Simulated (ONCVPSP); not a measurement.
# An ONCV potential for lutetium, from input to tests

Task: generate the file, and judge it by its errors in other configurations, its logarithmic derivatives, its ghosts and its cutoff.

Program: ONCVPSP 4.0.1.1 (patched build). Reference atom: LDA (Perdew-Wang 92), scalar-relativistic, spherical and spin-unpolarised. All values are calculated.

## Step 1: The design

Typed settings, in words:

- element: lutetium (Lu, Z = 71)
- type: optimised norm-conserving Vanderbilt (ONCV)
- frozen core: [Kr] 4d10
- valence charge: 25
- reference configuration: 4f14 5s2 5p6 5d1 6s1.5 (charge +0.5)
- partial waves: 5s+6s: rc 2.00 bohr, ncon 5, nbas 8, qcut 4.5 1/bohr, 3 projectors, debl 1.4 Ha; 5p: rc 2.30 bohr, ncon 4, nbas 7, qcut 6.8 1/bohr, 3 projectors, debl 1.3 Ha; 5d: rc 2.15 bohr, ncon 4, nbas 7, qcut 5.2 1/bohr, 2 projectors, debl 1.4 Ha; 4f: rc 1.00 bohr, ncon 4, nbas 9, qcut 15.1 1/bohr, local
- local potential: the f channel
- core correction: Teter function, fcfact 2.25, rcfact 1.45

## Step 2: The generation run

The input, Lu.dat:

```
# ATOM AND REFERENCE CONFIGURATION
# atsym  z   nc   nv     iexc    psfile
  Lu 71.00    9    5  -001012      upf
#
#   n    l    f
    1    0    2.00
    2    0    2.00
    2    1    6.00
    3    0    2.00
    3    1    6.00
    3    2   10.00
    4    0    2.00
    4    1    6.00
    4    2   10.00
    4    3   14.00
    5    0    2.00
    5    1    6.00
    5    2    1.00
    6    0    1.50
#
# PSEUDOPOTENTIAL AND OPTIMIZATION
# lmax
    3
#
#   l,   rc,      ep,       ncon, nbas, qcut
    0    2.00    0.00    5    8    4.50
    1    2.30    0.00    4    7    6.80
    2    2.15    0.00    4    7    5.20
    3    1.00    0.00    4    9   15.10
#
# LOCAL POTENTIAL
# lloc, lpopt,  rc(5),   dvloc0
    3    5    1.00    0.00
#
# VANDERBILT-KLEINMAN-BYLANDER PROJECTORs
# l, nproj, debl
    0    3    1.40
    1    3    1.30
    2    2    1.40
    3    0    2.90
#
# MODEL CORE CHARGE
# icmod, fcfact, rcfact
    3    2.25    1.45
#
# LOG DERIVATIVE ANALYSIS
# epsh1, epsh2, depsh
   -4.00    5.00    0.02
#
# OUTPUT GRID
# rlmax, drl
    6.00    0.01
#
# TEST CONFIGURATIONS
# ncnf
    4
# nvcnf
#   n    l    f
    5
    4    3   14.00
    5    0    2.00
    5    1    6.00
    5    2    1.00
    6    0    2.00
#
    5
    4    3   14.00
    5    0    2.00
    5    1    6.00
    5    2    1.00
    6    0    1.00
#
    5
    4    3   14.00
    5    0    2.00
    5    1    6.00
    5    2    1.00
    6    0    0.00
#
    6
    4    3   14.00
    5    0    2.00
    5    1    6.00
    5    2    0.00
    6    0    2.00
    6    1    1.00
#
```

The run is started by

```
$ oncvpsp.x < Lu.dat > Lu.out
```

The output, Lu.out (without the consistency checks and plot data):

```text
ONCVPSP  (Optimized Norm-Conservinng Vanderbilt PSeudopotential)
scalar-relativistic version 4.0.1.1, modified

#   n    l    f        energy (Ha)
    1    0    2.00    -2.3223633E+03
    2    0    2.00    -3.9546095E+02
    2    1    6.00    -3.4804371E+02
    3    0    2.00    -8.9690996E+01
    3    1    6.00    -7.5464175E+01
    3    2   10.00    -5.8356209E+01
    4    0    2.00    -1.7925792E+01
    4    1    6.00    -1.3255309E+01
    4    2   10.00    -7.1638073E+00
    4    3   14.00    -4.7909770E-01
    5    0    2.00    -2.3676169E+00
    5    1    6.00    -1.2868089E+00
    5    2    1.00    -1.7934104E-01
    6    0    1.50    -2.7722387E-01

Reference configufation results
  iterations    36
  all-electron total energy (Ha)   -1.45544094D+04

Begin loop to  construct optimized pseudo wave functions
and semi-local pseudopoentials for all angular momenta

   Wellstate for l =  0  n =  7
     eigenvalue =   1.1228
     asymptotic potential =   1.6228
     half-point radius =  3.6720

Calculating optimized projector #   1

 for l=   0

    Fraction of norm inside rc  0.966994
    Optimizing pswf for qcut=   4.50 a_B^-1,  ecut=  10.12 Ha
    Residual kinetic energy error=  2.67D-03 Ha

    Energy error per electron        Cutoff
         Ha          eV             Ha
         0.01000     0.27211        6.37
         0.00100     0.02721       21.10
         0.00010     0.00272       39.91
         0.00001     0.00027       45.73

Calculating optimized projector #   2

 for l=   0

    Fraction of norm inside rc  0.079865
    Optimizing pswf for qcut=   4.50 a_B^-1,  ecut=  10.12 Ha
    Residual kinetic energy error=  1.37D-03 Ha

    Energy error per electron        Cutoff
         Ha          eV             Ha
         0.01000     0.27211        3.60
         0.00100     0.02721       10.91
         0.00010     0.00272       36.87
         0.00001     0.00027       49.32

Calculating optimized projector #   3

 for l=   0

    Fraction of norm inside rc  0.150474
    Optimizing pswf for qcut=   4.50 a_B^-1,  ecut=  10.12 Ha
    Residual kinetic energy error=  5.34D-03 Ha

    Energy error per electron        Cutoff
         Ha          eV             Ha
         0.01000     0.27211        8.48
         0.00100     0.02721       14.93
         0.00010     0.00272       38.76
         0.00001     0.00027       50.22

   Wellstate for l =  1  n =  6
     eigenvalue =   0.0132
     asymptotic potential =   0.5132
     half-point radius =  4.5073

   Wellstate for l =  1  n =  7
     eigenvalue =   1.3132
     asymptotic potential =   1.8132
     half-point radius =  3.9705

Calculating optimized projector #   1

 for l=   1

    Fraction of norm inside rc  0.947100
    Optimizing pswf for qcut=   6.81 a_B^-1,  ecut=  23.16 Ha
    Residual kinetic energy error=  1.98D-08 Ha

    Energy error per electron        Cutoff
         Ha          eV             Ha
         0.01000     0.27211        7.65
         0.00100     0.02721       10.15
         0.00010     0.00272       12.44
         0.00001     0.00027       14.37

Calculating optimized projector #   2

 for l=   1

    Fraction of norm inside rc  0.112704
    Optimizing pswf for qcut=   6.81 a_B^-1,  ecut=  23.16 Ha
    Residual kinetic energy error=  4.75D-08 Ha

    Energy error per electron        Cutoff
         Ha          eV             Ha
         0.01000     0.27211        6.11
         0.00100     0.02721        8.36
         0.00010     0.00272       10.22
         0.00001     0.00027       15.49

Calculating optimized projector #   3

 for l=   1

    Fraction of norm inside rc  0.197401
    Optimizing pswf for qcut=   6.81 a_B^-1,  ecut=  23.16 Ha
    Residual kinetic energy error=  5.07D-07 Ha

    Energy error per electron        Cutoff
         Ha          eV             Ha
         0.01000     0.27211        6.89
         0.00100     0.02721        9.34
         0.00010     0.00272       16.15
         0.00001     0.00027       19.72

   Wellstate for l =  2  n =  7
     eigenvalue =   1.2207
     asymptotic potential =   1.7207
     half-point radius =  5.0789

Calculating optimized projector #   1

 for l=   2

    Fraction of norm inside rc  0.420105
    Optimizing pswf for qcut=   5.19 a_B^-1,  ecut=  13.49 Ha
    Residual kinetic energy error=  5.72D-05 Ha

    Energy error per electron        Cutoff
         Ha          eV             Ha
         0.01000     0.27211        7.64
         0.00100     0.02721       10.51
         0.00010     0.00272       13.12
         0.00001     0.00027       28.77

Calculating optimized projector #   2

 for l=   2

    Fraction of norm inside rc  0.113681
    Optimizing pswf for qcut=   5.19 a_B^-1,  ecut=  13.49 Ha
    Residual kinetic energy error=  1.36D-04 Ha

    Energy error per electron        Cutoff
         Ha          eV             Ha
         0.01000     0.27211        8.55
         0.00100     0.02721       11.37
         0.00010     0.00272       13.92
         0.00001     0.00027       21.86

Calculating optimized projector #   1

 for l=   3

    Fraction of norm inside rc  0.812597
    Optimizing pswf for qcut=  15.09 a_B^-1,  ecut= 113.86 Ha
    Residual kinetic energy error=  6.48D-04 Ha

    Energy error per electron        Cutoff
         Ha          eV             Ha
         0.01000     0.27211       98.75
         0.00100     0.02721      111.04
         0.00010     0.00272      316.60
         0.00001     0.00027      434.81

Construct Vanderbilt / Kleinmman-Bylander projectors

B matrix Hermiticity error, ll=   0
   1   2    2.2777E-04
   1   3   -4.7648E-04
   2   3    6.9773E-05

  Orthonormal projector coefficients  5.4082E+01  1.2389E+01  2.8365E+00

B matrix Hermiticity error, ll=   1
   1   2    1.3136E-04
   1   3   -2.9820E-04
   2   3    7.3282E-05

  Orthonormal projector coefficients  2.9508E+01  1.8422E+00  6.8421E-01

B matrix Hermiticity error, ll=   2
   1   2   -8.4290E-05

  Orthonormal projector coefficients  1.9543E+01  7.5041E-01

Model core correction analysis
  based on d2Exc/dn_idn_j

d2excae - all-electron derivatives

   -2.078004D-02   -1.162256D-02   -8.662600D-03   -2.745383D-03
   -1.185603D-03
   -1.162243D-02   -2.425669D-02   -2.148138D-02   -7.848810D-03
   -2.005948D-03
   -8.662487D-03   -2.148135D-02   -2.198230D-02   -1.145982D-02
   -3.863413D-03
   -2.745303D-03   -7.848765D-03   -1.145957D-02   -1.856440D-02
   -1.881167D-02
   -1.185494D-03   -2.005866D-03   -3.862863D-03   -1.880421D-02
   -2.783134D-02

d2excps - pseudofunction derivatives with no core correction

   -3.913547D-02   -2.013806D-02   -1.286787D-02   -3.041156D-03
   -1.883407D-03
   -2.013810D-02   -2.369401D-02   -2.092464D-02   -7.883493D-03
   -2.069205D-03
   -1.286783D-02   -2.092457D-02   -2.211101D-02   -1.166203D-02
   -3.849934D-03
   -3.041082D-03   -7.883433D-03   -1.166178D-02   -1.878175D-02
   -1.881045D-02
   -1.883316D-03   -2.069147D-03   -3.849383D-03   -1.880298D-02
   -2.784217D-02

rms 2nd derivative error    4.558787E-03

rmatch, rhocmatch    0.6227   75.9530

Teter function model core charge with specified parameters

d2excps - pseudofunction derivatives with core correction

   -2.926556D-02   -1.615345D-02   -1.109077D-02   -2.873963D-03
   -1.531151D-03
   -1.615341D-02   -2.080185D-02   -1.968522D-02   -7.726122D-03
   -1.820576D-03
   -1.109068D-02   -1.968512D-02   -2.130962D-02   -1.154290D-02
   -3.760719D-03
   -2.873884D-03   -7.726055D-03   -1.154265D-02   -1.876057D-02
   -1.880048D-02
   -1.531046D-03   -1.820485D-03   -3.760168D-03   -1.879302D-02
   -2.781944D-02

rms 2nd derivative error    2.401171E-03

Pseudoatom total energy -269.480285

Diagnostic tests using Vanderbilt-Kleinman-Bylander pseudopotentials
  1 or more projectors used as specified by nproj input data

   l    rcore       rmatch      e in        delta e   norm test  slope test

   0   2.0112737   2.0723403  -2.3676169   0.0000019   1.0001819   1.0001706
   0   2.0112737   2.0723403  -0.2772239   0.0000020   1.0000297   1.0000240
   0   2.0112737   2.0723403   1.1227761   0.0000224   1.0002118   1.0002118

   1   2.3079411   2.3780152  -1.2868089   0.0000007   1.0001254   1.0001250
   1   2.3079411   2.3780152   0.0131911   0.0000076   1.0001771   1.0001771
   1   2.3079411   2.3780152   1.3131911   0.0000214   1.0001813   1.0001813

   2   2.1609610   2.2265725  -0.1793410   0.0000010   1.0000336   1.0000321
   2   2.1609610   2.2265725   1.2206590   0.0000043   1.0002423   1.0002423

   3   1.0048596   1.0353694  -0.4790977   0.0000127   1.0000074   0.9999838

 Testing for bound ghosts
   n   l    E NL Schr. Eq   E Basis Diag.   E Cutoff

       0                      -14.282255     86.83  WARNING - GHOST(-)
   1   0       -2.367615       -2.363213     86.83
   2   0       -0.277222       -0.251675     86.83

       1                       -3.145781     57.18  WARNING - GHOST(-)
   2   1       -1.286808       -1.275607     57.18

   3   2       -0.179340       -0.171447     55.09

 Testing for highly-localized positive-energy ghosts
       l    <radius>/rc     E Basis Diag.   E Cutoff

       0        0.345908       24.982098     86.83  WARNING - GHOST(+)

       2        0.436223        5.697832     55.09  WARNING - GHOST(+)

Test configuration 0

   n   l     f        eae           eps        diff
   1   0  2.0000-2322.36327592
   2   0  2.0000 -395.46095169
   2   1  6.0000 -348.04371048
   3   0  2.0000  -89.69099622
   3   1  6.0000  -75.46417535
   3   2 10.0000  -58.35620851
   4   0  2.0000  -17.92579231
   4   1  6.0000  -13.25530891
   4   2 10.0000   -7.16380730
   4   3 14.0000   -0.47909770   -0.47908495    1.27D-05
   5   0  2.0000   -2.36761687   -2.36761495    1.91D-06
   5   1  6.0000   -1.28680886   -1.28680814    7.17D-07
   5   2  1.0000   -0.17934104   -0.17934008    9.59D-07
   6   0  1.5000   -0.27722387   -0.27722189    1.98D-06

    Total energies and differences
      AE_ref= -1.45544094D+04  AE_tst= -1.45544094D+04  dif=  0.00D+00
      PS_ref= -2.69480285D+02  PS_tst= -2.69480285D+02  dif=  7.96D-13
      PSP excitation error= -7.96D-13

Test configuration 1

   n   l     f        eae           eps        diff
   1   0  2.0000-2322.24401022
   2   0  2.0000 -395.34228848
   2   1  6.0000 -347.92501309
   3   0  2.0000  -89.57247164
   3   1  6.0000  -75.34564769
   3   2 10.0000  -58.23769575
   4   0  2.0000  -17.80721084
   4   1  6.0000  -13.13671423
   4   2 10.0000   -7.04521596
   4   3 14.0000   -0.36053176   -0.35997178    5.60D-04
   5   0  2.0000   -2.24892546   -2.24880739    1.18D-04
   5   1  6.0000   -1.16815000   -1.16821209   -6.21D-05
   5   2  1.0000   -0.07043607   -0.07047529   -3.92D-05
   6   0  2.0000   -0.17645374   -0.17643747    1.63D-05

    Total energies and differences
      AE_ref= -1.45544094D+04  AE_tst= -1.45545224D+04  dif= -1.13D-01
      PS_ref= -2.69480285D+02  PS_tst= -2.69593334D+02  dif= -1.13D-01
      PSP excitation error=  2.15D-05

Test configuration 2

   n   l     f        eae           eps        diff
   1   0  2.0000-2322.49614261
   2   0  2.0000 -395.59307610
   2   1  6.0000 -348.17588186
   3   0  2.0000  -89.82281285
   3   1  6.0000  -75.59599748
   3   2 10.0000  -58.48803200
   4   0  2.0000  -18.05772098
   4   1  6.0000  -13.38727143
   4   2 10.0000   -7.29579074
   4   3 14.0000   -0.61103807   -0.61165061   -6.13D-04
   5   0  2.0000   -2.49978244   -2.49986237   -7.99D-05
   5   1  6.0000   -1.41861509   -1.41852467    9.04D-05
   5   2  1.0000   -0.29946082   -0.29940167    5.92D-05
   6   0  1.0000   -0.38539707   -0.38540788   -1.08D-05

    Total energies and differences
      AE_ref= -1.45544094D+04  AE_tst= -1.45542440D+04  dif=  1.65D-01
      PS_ref= -2.69480285D+02  PS_tst= -2.69314881D+02  dif=  1.65D-01
      PSP excitation error= -4.86D-05

Test configuration 3

   n   l     f        eae           eps        diff
   1   0  2.0000-2322.79349022
   2   0  2.0000 -395.88840786
   2   1  6.0000 -348.47135001
   3   0  2.0000  -90.11703373
   3   1  6.0000  -75.89023649
   3   2 10.0000  -58.78231465
   4   0  2.0000  -18.35232717
   4   1  6.0000  -13.68200396
   4   2 10.0000   -7.59062942
   4   3 14.0000   -0.90571915   -0.90797004   -2.25D-03
   5   0  2.0000   -2.79517797   -2.79537743   -1.99D-04
   5   1  6.0000   -1.71226455   -1.71191676    3.48D-04
   5   2  1.0000   -0.56362515   -0.56338527    2.40D-04

    Total energies and differences
      AE_ref= -1.45544094D+04  AE_tst= -1.45537455D+04  dif=  6.64D-01
      PS_ref= -2.69480285D+02  PS_tst= -2.68816167D+02  dif=  6.64D-01
      PSP excitation error= -2.32D-04

Test configuration 4

   n   l     f        eae           eps        diff
   1   0  2.0000-2322.35861379
   2   0  2.0000 -395.45936193
   2   1  6.0000 -348.04199907
   3   0  2.0000  -89.68780243
   3   1  6.0000  -75.46099094
   3   2 10.0000  -58.35343948
   4   0  2.0000  -17.92338308
   4   1  6.0000  -13.25320191
   4   2 10.0000   -7.16224332
   4   3 14.0000   -0.47781040   -0.47484739    2.96D-03
   5   0  2.0000   -2.36846460   -2.36691280    1.55D-03
   5   1  6.0000   -1.28252770   -1.28268777   -1.60D-04
   6   0  2.0000   -0.22678120   -0.22671632    6.49D-05
   6   1  1.0000   -0.08234741   -0.08236876   -2.13D-05

    Total energies and differences
      AE_ref= -1.45544094D+04  AE_tst= -1.45544823D+04  dif= -7.30D-02
      PS_ref= -2.69480285D+02  PS_tst= -2.69553172D+02  dif= -7.29D-02
      PSP excitation error= -8.94D-05
```

Wall time 8.9 s (1 thread of Neoverse-N1, shared host).

Partial waves on a coarse radial grid (AE all-electron, PS pseudo):

| r (bohr) | 5d AE | 5d PS |
| --- | --- | --- |
| 0.115 | 0.1626 | 0.0012 |
| 0.230 | -0.0139 | 0.0092 |
| 0.345 | -0.2172 | 0.0291 |
| 0.460 | -0.2390 | 0.0640 |
| 0.575 | -0.1381 | 0.1141 |
| 0.690 | 0.0074 | 0.1776 |
| 0.805 | 0.1536 | 0.2508 |
| 0.920 | 0.2818 | 0.3281 |
| 1.035 | 0.3863 | 0.4038 |
| 1.150 | 0.4675 | 0.4724 |
| 1.265 | 0.5282 | 0.5298 |
| 1.380 | 0.5717 | 0.5736 |
| 1.495 | 0.6012 | 0.6036 |
| 1.610 | 0.6194 | 0.6216 |
| 1.725 | 0.6288 | 0.6301 |
| 1.840 | 0.6313 | 0.6318 |
| 1.955 | 0.6283 | 0.6284 |
| 2.070 | 0.6212 | 0.6212 |
| 2.185 | 0.6110 | 0.6109 |
| 2.300 | 0.5983 | 0.5983 |
| 2.415 | 0.5839 | 0.5839 |
| 2.530 | 0.5682 | 0.5682 |
| 2.645 | 0.5516 | 0.5516 |
| 2.760 | 0.5343 | 0.5343 |
| 2.875 | 0.5167 | 0.5167 |
| 2.990 | 0.4988 | 0.4988 |

Densities times 4π (e/bohr³); a dash where the program caps the true core:

| r (bohr) | pseudo valence | true core | model core |
| --- | --- | --- | --- |
| 0.115 | 4.442 | – | 162.3 |
| 0.345 | 57.15 | 340.4 | 107 |
| 0.575 | 90.11 | 108.8 | 44.79 |
| 0.805 | 27.96 | 16.3 | 10.82 |
| 1.035 | 12.17 | 2.054 | 1.166 |
| 1.265 | 6.47 | 0.2603 | 0.01746 |
| 1.495 | 3.391 | 0.03424 | 0.003593 |
| 1.725 | 1.722 | 0.004666 | 0.0002609 |
| 1.955 | 0.8868 | 0.0006572 | 0.0001596 |
| 2.185 | 0.4852 | 9.483e-05 | 1.454e-05 |
| 2.415 | 0.29 | 1.402e-05 | 1.655e-05 |
| 2.645 | 0.1895 | 2.064e-06 | 1.471e-06 |
| 2.875 | 0.1326 | 3.275e-07 | 0 |

## Step 3: The configuration tests of the same run

The tests as a table, with energies relative to 4f14 5s2 5p6 5d1 6s1.5.

```csv
valence configuration,charge,ΔE all-electron (eV),error AE − PS (meV)
4f14 5s2 5p6 5d1 6s2,0,-3.076,+0.6
4f14 5s2 5p6 5d1 6s1,+1,4.500,-1.3
4f14 5s2 5p6 5d1 6s0,+2,18.065,-6.3
4f14 5s2 5p6 5d0 6s2 6p1,0,-1.986,-2.4
```

## Step 4: Scattering by logarithmic derivatives

Taken from the files of the generation run. The phase is arctan(r·R′/R) of the radial function R, unwrapped, with energies in Ha. A pole is an energy at which the radial function vanishes at the test radius. The pseudo phase is shifted by a multiple of π to meet the all-electron one at the reference energy. Levels narrower than the energy grid can be missing from the poles. The last column is the largest difference on the grid between −0.5 and +0.5 Ha.

| channel | radius (bohr) | reference (Ha) | poles AE | poles PS | window around the reference with phases within 0.05 rad (Ha) | largest difference near zero (rad) |
| --- | --- | --- | --- | --- | --- | --- |
| s | 2.04 | -0.28 | -2.16, 3.99 | -2.16, 3.99 | the whole range | 0.000 |
| p | 2.34 | -1.29 | -1.09, 3.32 | -3.16, -1.09, 3.32 | above -3.2 | 0.000 |
| d | 2.19 | -0.18 | 0.78 | 0.78 | the whole range | 0.000 |
| f | 1.02 | -0.48 | 0.81 | 1.07 | -1.2 to 1.2 | 0.019 |

Phases (rad) along the scan:

| E (Ha) | f AE | f PS | d AE | d PS |
| --- | --- | --- | --- | --- |
| -3.98 | 1.015 | 1.085 | 1.367 | 1.367 |
| -3.50 | 0.940 | 1.022 | 1.348 | 1.348 |
| -3.02 | 0.830 | 0.929 | 1.324 | 1.324 |
| -2.54 | 0.656 | 0.779 | 1.290 | 1.290 |
| -2.06 | 0.359 | 0.505 | 1.239 | 1.239 |
| -1.58 | -0.129 | -0.003 | 1.151 | 1.150 |
| -1.10 | -0.691 | -0.652 | 0.956 | 0.956 |
| -0.62 | -1.087 | -1.086 | 0.283 | 0.283 |
| -0.14 | -1.322 | -1.317 | -1.003 | -1.003 |
| 0.34 | -1.469 | -1.450 | -1.417 | -1.417 |
| 0.82 | -1.572 | -1.537 | -1.581 | -1.581 |
| 1.30 | -1.652 | -1.598 | -1.699 | -1.699 |
| 1.78 | -1.719 | -1.646 | -1.841 | -1.841 |
| 2.26 | -1.782 | -1.685 | -2.140 | -2.141 |
| 2.74 | -1.844 | -1.719 | -3.200 | -3.212 |
| 3.22 | -1.909 | -1.750 | -4.176 | -4.184 |
| 3.70 | -1.984 | -1.779 | -4.439 | -4.445 |
| 4.18 | -2.072 | -1.807 | -4.548 | -4.556 |
| 4.66 | -2.183 | -1.835 | -4.611 | -4.622 |

## Step 5: Convergence and ghost test

Read off the output, the cutoffs (Ha) at which the residual kinetic energy of the hardest occupied pseudo-wave falls to 1 and 0.1 mHa per electron: 111 Ha and 317 Ha.

The program's own ghost test: GHOST(-) flagged for s at -388.6 eV, p at -85.6 eV; GHOST(+) flagged for s at 679.8 eV, d at 155.0 eV.

Cutoff (Ha) at which the first wave of each channel reaches a given error (Ha per electron):

| error | s | p | d | f |
| --- | --- | --- | --- | --- |
| 1.0e-02 | 6.4 | 7.7 | 7.6 | 98.7 |
| 3.2e-03 | 9.7 | 8.9 | 9.1 | 104.7 |
| 1.0e-03 | 21.1 | 10.1 | 10.5 | 111.0 |
| 3.2e-04 | 35.6 | 11.3 | 11.7 | 164.5 |
| 1.0e-04 | 39.9 | 12.4 | 13.1 | 316.6 |
| 3.2e-05 | 42.9 | 13.4 | 15.0 | 352.5 |
| 1.0e-05 | 45.7 | 14.4 | 28.8 | 434.8 |

## Step 6: Summary of results

```
                                                quantity                               value
  cutoffs for 1 and 0.1 mHa per electron, occupied waves                   111 Ha and 317 Ha
                                            bound ghosts     s at -388.64 eV, p at -85.60 eV
                                          GHOST(+) flags            s at 680 eV, d at 155 eV
                            largest test error (AE − PS)  -6.3 meV, for 4f14 5s2 5p6 5d1 6s0
largest phase difference near zero energy, channels read                           0.019 rad
 rms error of d²Exc/dn², without and with the model core                   4.56 and 2.40 mHa
```

In words: It has a bound ghost (s, p), a state that the atom doesn't have, and that rules the file out. By total energies transferability is good: the largest error is 6.3 meV on 18.1 eV, for 4f14 5s2 5p6 5d1 6s0. Atomic tests can pass in spite of a ghost, since they solve only for the levels asked. It counts as very hard, with 111 Ha needed at the looser tolerance. The tighter tolerance needs 317 Ha, and converged work needs a cutoff nearer that. At the looser tolerance the 4f wave is the slowest; 5s needs 21 Ha. Near zero energy the phases of the channels with partial waves agree within 0.019 rad. The pseudo curves have a pole with no partner nearby in the atom's: p at -3.16 Ha. The program also flags highly localised states, GHOST(+) (s, d). These are tests on the free atom; a crystal test is still owed.
